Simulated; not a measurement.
A first try at a ladder of methods at one geometry of F2Ge, SMILES [F][Ge][F], using the program's Python interface.

The script, `f2ge_methods.py`:
```python
'''One geometry of F2Ge, method by method.'''

from pathlib import Path
import warnings

import dft as az
import numpy as np

warnings.simplefilter('ignore', az.DeckWarning)

geometry = (
    az.Crystal.molecule()
    .atom('F', (-0.6622, -1.2393, -0.5053))
    .atom('Ge', (0.5478, -0.2678, 0.2736))
    .atom('F', (0.1035, 1.4423, 0.2185))
)

calc = (
    geometry.calculation()
    .basis(gaussian='def2-SVP')
    .charge(-1)
)

print('functional    E (Ha)        dipole (D)   HOMO (eV)  LUMO (eV)')
for name in ['r2scan0', 'hse06', 'b3lyp', 'pbe', 'lc_wpbe']:
    r = calc.functional(name).forces().orbitals().run(threads=1, backend='cpu', runs_dir='runs').report
    lines = Path(r['orbitals_path']).read_text().splitlines()
    field_of = lambda key: [line.split('=')[1].strip() for line in lines if line.startswith(key)]
    orbitals = [(27.211386 * float(e), s, float(n)) for e, s, n in zip(field_of('Ene='), field_of('Spin='), field_of('Occup='))]
    homo = max(e for e, _, n in orbitals if n > 0.5)
    lumo = min(e for e, _, n in orbitals if n < 0.5)
    dipole = 4.803205 * np.linalg.norm(r['charge_distribution']['dipole_moment_e_ang'])
    print(f'{name:10s} {r["free_energy_ev"] / 27.211386246:14.6f} {dipole:9.3f} {homo:11.3f} {lumo:10.3f}')
```

```console
$ python f2ge_methods.py
functional    E (Ha)        dipole (D)   HOMO (eV)  LUMO (eV)
r2scan0      -2276.202380     0.139       3.770      7.395
hse06        -2275.879501     0.148       3.824      6.808
b3lyp        -2276.382356     0.134       3.870      7.005
pbe          -2275.835131     0.251       4.033      6.369
lc_wpbe      -2275.951523     0.176       3.748      9.498
```

No error stopped it. What is wrong with the input all the same?

The fault: the net charge is wrong for this system. The correction:

```diff
--- before
+++ after
@@ -17,7 +17,3 @@
 
-calc = (
-    geometry.calculation()
-    .basis(gaussian='def2-SVP')
-    .charge(-1)
-)
+calc = geometry.calculation().basis(gaussian='def2-SVP')
```

The mended script runs so:

```console
$ python f2ge_methods.py
functional    E (Ha)        dipole (D)   HOMO (eV)  LUMO (eV)
r2scan0      -2276.193224     1.735      -8.774     -2.455
hse06        -2275.876435     1.673      -8.103     -2.831
b3lyp        -2276.382368     1.685      -8.303     -2.662
pbe          -2275.840984     1.455      -7.159     -3.161
lc_wpbe      -2275.945450     1.624     -11.080     -0.153
```

Reading the output:
- Total energies depend on the basis set; only differences at equal settings carry meaning.
- The geometry is a force-field or estimated start, not a minimum of this method, and the basis set is short of its limit. A lower total doesn't mark the better method: functionals have no common bound, and MP2 and coupled cluster aren't variational.
- b3lyp holds the VWN-RPA fit, as in Gaussian; the form of ORCA and Turbomole is b3lyp5.
- Levels such as HOMO and LUMO are orbital energies: with these approximate functionals they aren't the ionisation energy and electron affinity, and their gap isn't the fundamental gap.
- hse06 follows the composition of plane-wave codes, whose totals differ by tens of mHa, up to about 0.1 Ha, from the form usual in Gaussian-basis programs (wpbeh).
- Timing: 4.7 s on 1 thread of Intel(R) Xeon(R) 6975P-C (Granite Rapids), with other jobs on the host, peak memory 0.2 GiB.

(Lines on the test bed's own set-up are left out of the output.)
